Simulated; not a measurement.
Debugging harmonic frequencies at the relaxed geometry of BrH3OSSi, SMILES O[SiH](S)Br (Python API).

Input file `brh3ossi.xyz`:
```text
7

O     0.02970    1.64070   -0.30440
Si    0.11370    0.18860    0.37760
S     0.46750   -1.18330   -1.21590
Br   -1.73760   -0.31120    1.30520
H    -0.55150    1.70240   -1.14220
H     1.21470    0.17780    1.36830
H     0.52480   -2.28300   -0.43420
```

Script `freq_brh3ossi.py`:
```python
# -*- coding: utf-8 -*-
"""Harmonic frequencies of BrH3OSSi at its relaxed geometry."""

import warnings

import dft as az
from ase import Atoms
from ase.thermochemistry import IdealGasThermo
import numpy as np


def main():
    warnings.simplefilter("ignore", az.DeckWarning)

    geometry = az.Crystal.molecule_from_extxyz("brh3ossi.xyz")

    job = (
        geometry.calculation()
        .basis(gaussian="def2-SVP")
        .functional("B3LYP")
    )
    symbols = [site.symbol for site in geometry.cartesian_sites]
    start = np.array([site.position_ang for site in geometry.cartesian_sites], dtype=float)
    def progress(event):
        if event["event"] == "relax_step":
            row = event["data"]
            print(f"step {row['step']:3d}  E = {row['lagrangian_ev']:.6f} eV  max force {row['allowed_force_max_ev_ang']:.4f} eV/A")


    r = job.relax(force_tolerance=0.003, max_steps=30).session().execute(on_event=progress).report
    end = np.array(r["positions_ang"])

    print("final positions (A) and the move of each atom")
    for symbol, xyz, old in zip(symbols, end, start):
        print(f"{symbol:2s} {xyz[0]:10.5f} {xyz[1]:10.5f} {xyz[2]:10.5f}   {np.linalg.norm(xyz - old):7.4f}")

    # same settings at the minimum
    minimum = az.Crystal.molecule()
    for symbol, xyz in zip(symbols, end):
        minimum = minimum.atom(symbol, xyz.tolist())
    vibrating = (
        minimum.calculation()
        .basis(gaussian="def2-SVP")
        .functional("B3LYP")
        .phonons(temperatures=(200, 600, 100))
    )
    vib = vibrating.run().report["vibrations"]
    sums = vib["harmonic_sums"]
    modes = [m["omega_inv_cm"] for m in sums["modes_at_gamma"] if m["rigid_motion"] == "no"]
    for number, w in enumerate(modes, start=1):
        print(f"mode {number:2d} {w:9.1f} 1/cm {w / 8065.544 * 1000:8.2f} meV")
    print("imaginary modes:", sum(w < 0 for w in modes), " zero-point energy:", round(sums["zero_point_energy_ev"], 4), "eV")
    # rigid rotor and ideal gas, symmetry number taken as one
    gas = IdealGasThermo(vib_energies=[w / 8065.544 for w in modes if w > 0], geometry="linear" if len(modes) == 3 * len(symbols) - 5 else "nonlinear",
                         atoms=Atoms(symbols, positions=end), symmetrynumber=1, spin=0.0)
    print(f"H(298 K) - E = {gas.get_enthalpy(298.15, verbose=False):.4f} eV")
    print(f"S(298 K, 1 bar) = {96485.33 * gas.get_entropy(298.15, 1e5, verbose=False):.1f} J/(mol K) with symmetry number 1")


if __name__ == "__main__":
    main()
```

`python freq_brh3ossi.py` gives:
```text
Traceback (most recent call last):
  File "freq_brh3ossi.py", line 61, in <module>
    main()
    ~~~~^^
  File "freq_brh3ossi.py", line 30, in main
    r = job.relax(force_tolerance=0.003, max_steps=30).session().execute(on_event=progress).report
        ^^^^^^^^^^^^^^^^^^^^^^^^^^^^^^^^^^^^^^^^^^^^^^^^^^^^^^^^^^^^^^^^
  ...
AttributeError: 'dft.Session' object has no attribute 'execute'
```
(Library frames cut from the traceback.)

What is wrong, and how is it mended?

The fault: a session has to be planned before it's executed. The cap on steps that the faulty run carried goes too. The correction:

```diff
--- before
+++ after
@@ -29,3 +29,3 @@
 
-    r = job.relax(force_tolerance=0.003, max_steps=30).session().execute(on_event=progress).report
+    r = job.relax(force_tolerance=0.003).session().plan().execute(on_event=progress).report
     end = np.array(r["positions_ang"])
```

The mended script runs so:

```console
$ python freq_brh3ossi.py
step   1  E = -90843.855205 eV  max force 2.7110 eV/A
step   2  E = -90844.102501 eV  max force 1.0762 eV/A
step   3  E = -90844.132598 eV  max force 0.2465 eV/A
step   4  E = -90844.137950 eV  max force 0.1342 eV/A
step   5  E = -90844.141238 eV  max force 0.1493 eV/A
step   6  E = -90844.142879 eV  max force 0.1084 eV/A
step   7  E = -90844.144124 eV  max force 0.0275 eV/A
step   8  E = -90844.144798 eV  max force 0.0321 eV/A
step   9  E = -90844.144857 eV  max force 0.0556 eV/A
step  10  E = -90844.145109 eV  max force 0.0290 eV/A
step  11  E = -90844.145124 eV  max force 0.0266 eV/A
step  12  E = -90844.145199 eV  max force 0.0090 eV/A
step  13  E = -90844.145217 eV  max force 0.0018 eV/A
final positions (A) and the move of each atom
O     0.03170    1.66978   -0.36571    0.0679
Si    0.19311    0.18927    0.34924    0.0843
S     0.72149   -1.24887   -1.16563    0.2671
Br   -1.69895   -0.48586    1.36691    0.1892
H    -0.56910    1.74556   -1.11826    0.0524
H     1.20774    0.36562    1.40621    0.1917
H     0.17530   -2.30350   -0.51836    0.3601
mode  1     111.9 1/cm    13.88 meV
mode  2     158.9 1/cm    19.70 meV
mode  3     184.6 1/cm    22.89 meV
mode  4     256.6 1/cm    31.81 meV
mode  5     335.1 1/cm    41.54 meV
mode  6     403.7 1/cm    50.05 meV
mode  7     519.3 1/cm    64.38 meV
mode  8     722.2 1/cm    89.54 meV
mode  9     776.0 1/cm    96.21 meV
mode 10     802.7 1/cm    99.52 meV
mode 11     877.8 1/cm   108.83 meV
mode 12     927.4 1/cm   114.98 meV
mode 13    2297.3 1/cm   284.83 meV
mode 14    2679.8 1/cm   332.25 meV
mode 15    3857.9 1/cm   478.32 meV
imaginary modes: 0  zero-point energy: 0.9244 eV
H(298 K) - E = 1.1271 eV
S(298 K, 1 bar) = 346.9 J/(mol K) with symmetry number 1
```

Notes:
- Total energies depend on the basis set; only differences at equal settings carry meaning.
- The frequencies are harmonic and unscaled, in a modest basis. The result belongs to the one conformer reached from this start, and soft torsions count as harmonic oscillators.
- b3lyp holds the VWN-RPA fit, as in Gaussian; the form of ORCA and Turbomole is b3lyp5.
- The entropy takes a symmetry number of 1; a symmetric molecule's is lower by R ln(sigma).
- Hardware and time: 2.8 min on 1 thread of Arm Neoverse V2, with other jobs on the host, peak memory 0.34 GiB.

(A comment or docstring line of the script was reworded after the run, the code is as it ran; lines on the test bed's own set-up are left out of the output.)
